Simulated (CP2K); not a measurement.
# BCl2F (SMILES FB(Cl)Cl): PBE0/TZV2P-MOLOPT-PBE0-GTH (core potential)

Aim: the vertical singlet–triplet gap of BCl2F at PBE0/TZV2P-MOLOPT-PBE0-GTH (core potential), from 2 runs. 

The results are computed with CP2K 2026.2.

1 further run of the same task is left out (set aside as unsound or not needed).

## (1) The structure to begin with

BCl2F: 4 atoms, total charge 0, spin state singlet. As SMILES, `FB(Cl)Cl`. The shape is that of a PBE0-D4/def2-TZVP optimisation.

Bond lengths: F1–B2 1.310 Å, B2–Cl3 1.739 Å, B2–Cl4 1.739 Å. Angles: F1–B2–Cl3 119.3°, F1–B2–Cl4 119.3°, Cl3–B2–Cl4 121.5°.

## (2) The energy at PBE0/TZV2P-MOLOPT-PBE0-GTH (core potential)

calc.inp

```
&global
  project calc
  run_type ENERGY
  print_level MEDIUM
&end global
&force_eval
  method QS
  &dft
    basis_set_file_name BASIS_MOLOPT_UZH
    basis_set_file_name BASIS_ADMM_UZH
    potential_file_name POTENTIAL_UZH
    &qs
      method GPW
      eps_default 1.0E-10
    &end qs
    &mgrid
      cutoff 400
      rel_cutoff 50
      ngrids 4
    &end mgrid
    &poisson
      periodic NONE
      poisson_solver MULTIPOLE
    &end poisson
    &scf
      scf_guess ATOMIC
      eps_scf 1.0E-06
      max_scf 80
      added_mos 5
      &diagonalization
        algorithm STANDARD
      &end diagonalization
      &mixing
        method DIRECT_P_MIXING
        alpha 0.4
      &end mixing
    &end scf
    &xc
      &xc_functional
        &pbe
          scale_x 0.75
          scale_c 1.0
        &end pbe
      &end xc_functional
      &hf
        fraction 0.25
        &screening
          eps_schwarz 1.0E-09
        &end screening
        &memory
          max_memory 1050
        &end memory
      &end hf
    &end xc
    &auxiliary_density_matrix_method
      admm_type ADMMS
      exch_correction_func PBEX
    &end auxiliary_density_matrix_method
    &print
      &moments
        periodic F
        reference COM
        max_moment 1
      &end moments
      &mo ON
        energies T
        occupation_numbers T
        ndigits 6
        &each
          qs_scf 0
        &end each
        add_last NUMERIC
      &end mo
      &hirshfeld OFF
      &end hirshfeld
    &end print
  &end dft
  &subsys
    &cell
      abc 10 9 8.4
      periodic NONE
    &end cell
    &coord
      F      0.114370    -1.165320    -0.781190
      B      0.007910    -0.080610    -0.054040
      Cl    -1.549540     0.373780     0.571420
      Cl     1.427260     0.872140     0.263810
    &end coord
    &topology
      &center_coordinates
      &end center_coordinates
    &end topology
    &kind F
      basis_set ORB TZV2P-MOLOPT-PBE0-GTH-q7
      basis_set AUX_FIT admm-tzp-q7
      potential GTH-PBE0-q7
    &end kind
    &kind B
      basis_set ORB TZV2P-MOLOPT-PBE0-GTH-q3
      basis_set AUX_FIT admm-tzp-q3
      potential GTH-PBE0-q3
    &end kind
    &kind Cl
      basis_set ORB TZV2P-MOLOPT-PBE0-GTH-q7
      basis_set AUX_FIT admm-tzp-q7
      potential GTH-PBE0-q7
    &end kind
  &end subsys
&end force_eval
```

Started as:

```console
$ OMP_NUM_THREADS=1 cp2k.psmp -i calc.inp > calc.out 2>&1
```

Output:

```text
CP2K| version string:                                       CP2K version 2026.2
[...]
 GLOBAL| Method name                                                        CP2K
[...]
 GLOBAL| Run type                                                         ENERGY
[...]
 DFT| Spin restricted Kohn-Sham (RKS) calculation                            RKS
 DFT| Multiplicity                                                             1
[...]
 DFT| Charge                                                                   0
[...]
 FUNCTIONAL| PBE:
 QS| Method:                                                                 GPW
[...]
 QS| Density cutoff [a.u.]:                                                200.0
[...]
 QS| Relative density cutoff [a.u.]:                                        25.0
[...]
                             - Atoms:                                          4
[...]
                             - Spherical basis functions:                    116
[...]
 Number of electrons:                                                         24
[...]
     1 P_Mix/Diag. 0.40E+00    2.5     1.76903964       -55.3309600493 -5.53E+01
[...]
    15 DIIS/Diag.  0.26E-06    1.7     0.00000021       -57.1421562588 -9.53E-12
  *** SCF run converged in    15 steps ***
[...]
  Overlap energy of the core charge distribution:               0.00000053956823
  Self energy of the core charge distribution:               -138.86445655612192
  Core Hamiltonian energy:                                     35.63856057284007
  Hartree energy:                                              57.63771086745312
  Exchange-correlation energy:                                 -8.89828623829153
  Hartree-Fock Exchange energy:                                -2.65568544421895
  Total energy:                                               -57.14215625877098
[...]
                     Mulliken Population Analysis
 #  Atom  Element  Kind  Atomic population                           Net charge
       1     F        1          7.220369                             -0.220369
       2     B        2          2.402947                              0.597053
       3     Cl       3          7.188217                             -0.188217
       4     Cl       3          7.188467                             -0.188467
 # Total charge                             24.000000                 -0.000000
[...]
  Dipole moment [Debye]
    X= -0.2650103E-01 Y=  0.2365578E+00 Z=  0.1564373E+00  Total=      0.2848412
 ENERGY| Total FORCE_EVAL ( QS ) energy [hartree]            -57.142156258770981
[...]
```

It took 28 s on 1 thread of Arm Neoverse V2, shared host; peak memory 0.8 GiB.

## (3) The triplet

molecule.xyz

```xyz
4

F      0.114370    -1.165320    -0.781190
B      0.007910    -0.080610    -0.054040
Cl    -1.549540     0.373780     0.571420
Cl     1.427260     0.872140     0.263810
```

molecule.inp

```
&GLOBAL
 PROJECT molecule
 RUN_TYPE ENERGY
 PRINT_LEVEL MEDIUM
&END

&FORCE_EVAL
 METHOD QS
 &DFT
  BASIS_SET_FILE_NAME BASIS_MOLOPT_UZH
  BASIS_SET_FILE_NAME BASIS_ADMM_UZH
  POTENTIAL_FILE_NAME POTENTIAL_UZH
  CHARGE 0
  MULTIPLICITY 3
  UKS T
  &QS
   METHOD GPW
   EPS_DEFAULT 1.0E-10
  &END
  &MGRID
   CUTOFF 400
   REL_CUTOFF 50
   NGRIDS 4
  &END
  &POISSON
   PERIODIC NONE
   POISSON_SOLVER MULTIPOLE
  &END
  &SCF
   SCF_GUESS ATOMIC
   EPS_SCF 1.0E-06
   MAX_SCF 30
   &OT ON
    MINIMIZER DIIS
    PRECONDITIONER FULL_ALL
   &END
   &OUTER_SCF
    EPS_SCF 1.0E-06
    MAX_SCF 8
   &END
  &END
  &XC
   &XC_FUNCTIONAL
    &PBE
     SCALE_X 0.75
     SCALE_C 1.0
    &END
   &END
   &HF
    FRACTION 0.25
    &SCREENING
     EPS_SCHWARZ 1.0E-09
     SCREEN_ON_INITIAL_P F
    &END
    &INTERACTION_POTENTIAL
     POTENTIAL_TYPE COULOMB
    &END
    &MEMORY
     MAX_MEMORY 1050
    &END
   &END
  &END
  &AUXILIARY_DENSITY_MATRIX_METHOD
   ADMM_TYPE ADMMS
   EXCH_CORRECTION_FUNC PBEX
  &END
  &PRINT
   &MOMENTS
    PERIODIC F
    REFERENCE COM
    MAX_MOMENT 1
   &END
   &MO_CUBES
    NLUMO 1
    NHOMO -1
    WRITE_CUBE F
   &END
   &HIRSHFELD OFF
   &END
  &END
 &END
 &SUBSYS
  &CELL
   ABC [angstrom] 10 9 8.4
   PERIODIC NONE
  &END
  &TOPOLOGY
   COORD_FILE_NAME molecule.xyz
   COORD_FILE_FORMAT XYZ
   &CENTER_COORDINATES
   &END
  &END
  &KIND F
   BASIS_SET ORB TZV2P-MOLOPT-PBE0-GTH-q7
   BASIS_SET AUX_FIT admm-tzp-q7
   POTENTIAL GTH-PBE0-q7
  &END
  &KIND B
   BASIS_SET ORB TZV2P-MOLOPT-PBE0-GTH-q3
   BASIS_SET AUX_FIT admm-tzp-q3
   POTENTIAL GTH-PBE0-q3
  &END
  &KIND Cl
   BASIS_SET ORB TZV2P-MOLOPT-PBE0-GTH-q7
   BASIS_SET AUX_FIT admm-tzp-q7
   POTENTIAL GTH-PBE0-q7
  &END
 &END
&END
```

Started as:

```console
$ OMP_NUM_THREADS=1 cp2k.psmp molecule.inp > molecule.out
```

Output, shortened:

```text
CP2K| version string:                                       CP2K version 2026.2
[...]
 GLOBAL| Method name                                                        CP2K
[...]
 GLOBAL| Run type                                                         ENERGY
[...]
 DFT| Spin unrestricted (spin-polarized) Kohn-Sham calculation               UKS
 DFT| Multiplicity                                                             3
[...]
 DFT| Charge                                                                   0
[...]
 FUNCTIONAL| PBE:
 QS| Method:                                                                 GPW
[...]
 QS| Density cutoff [a.u.]:                                                200.0
[...]
 QS| Relative density cutoff [a.u.]:                                        25.0
[...]
                             - Atoms:                                          4
[...]
                             - Spherical basis functions:                    116
[...]
 Number of electrons:                                                         13
[...]
     1 OT DIIS     0.15E+00    5.2     0.05077613       -55.2655725831 -5.53E+01
[...]
    15 OT DIIS     0.15E+00    4.4     0.00000084       -56.9047773427 -9.63E-10
  *** SCF run converged in    15 steps ***
[...]
  Overlap energy of the core charge distribution:               0.00000053956823
  Self energy of the core charge distribution:               -138.86445655612192
  Core Hamiltonian energy:                                     35.88148159569935
  Hartree energy:                                              57.61515556103617
  Exchange-correlation energy:                                 -8.89187602329086
  Hartree-Fock Exchange energy:                                -2.64508245957163
  Total energy:                                               -56.90477734268067
[...]
                     Mulliken Population Analysis
 #  Atom  Element  Kind  Atomic population (alpha,beta) Net charge  Spin moment
       1     F        1         3.666186     3.604512    -0.270698     0.061673
       2     B        2         1.780383     0.933341     0.286276     0.847043
       3     Cl       3         3.776777     3.231098    -0.007875     0.545679
[...]
  Dipole moment [Debye]
    X= -0.1381989E+00 Y=  0.1407801E+01 Z=  0.9494743E+00  Total=      1.7036741
[...]
 HOMO - LUMO gap [eV] :    2.255169
 ENERGY| Total FORCE_EVAL ( QS ) energy [hartree]            -56.904777342680674
[...]
```

It took 5.6 min on 1 thread of Arm Neoverse V2, shared host; peak memory 1.1 GiB.

## (4) Summary of results

Level: PBE0/TZV2P-MOLOPT-PBE0-GTH (core potential).

| quantity | value |
| --- | --- |
| singlet: total energy | -57.14216 Eh |
| singlet: dipole moment | 0.28 D |
| singlet: HOMO energy | -9.41 eV |
| singlet: LUMO energy | -0.95 eV |
| singlet: HOMO–LUMO gap | 8.46 eV |
| triplet: total energy | -56.90478 Eh |
| triplet: dipole moment | 1.70 D |
| triplet: HOMO energy (highest over α and β) | -3.03 eV |
| triplet: ⟨S²⟩ | 2.011 |
| vertical energy of the triplet above the singlet | 6.459 eV |

What this shows: At this shape the triplet lies 6.46 eV (623 kJ/mol) above the singlet.
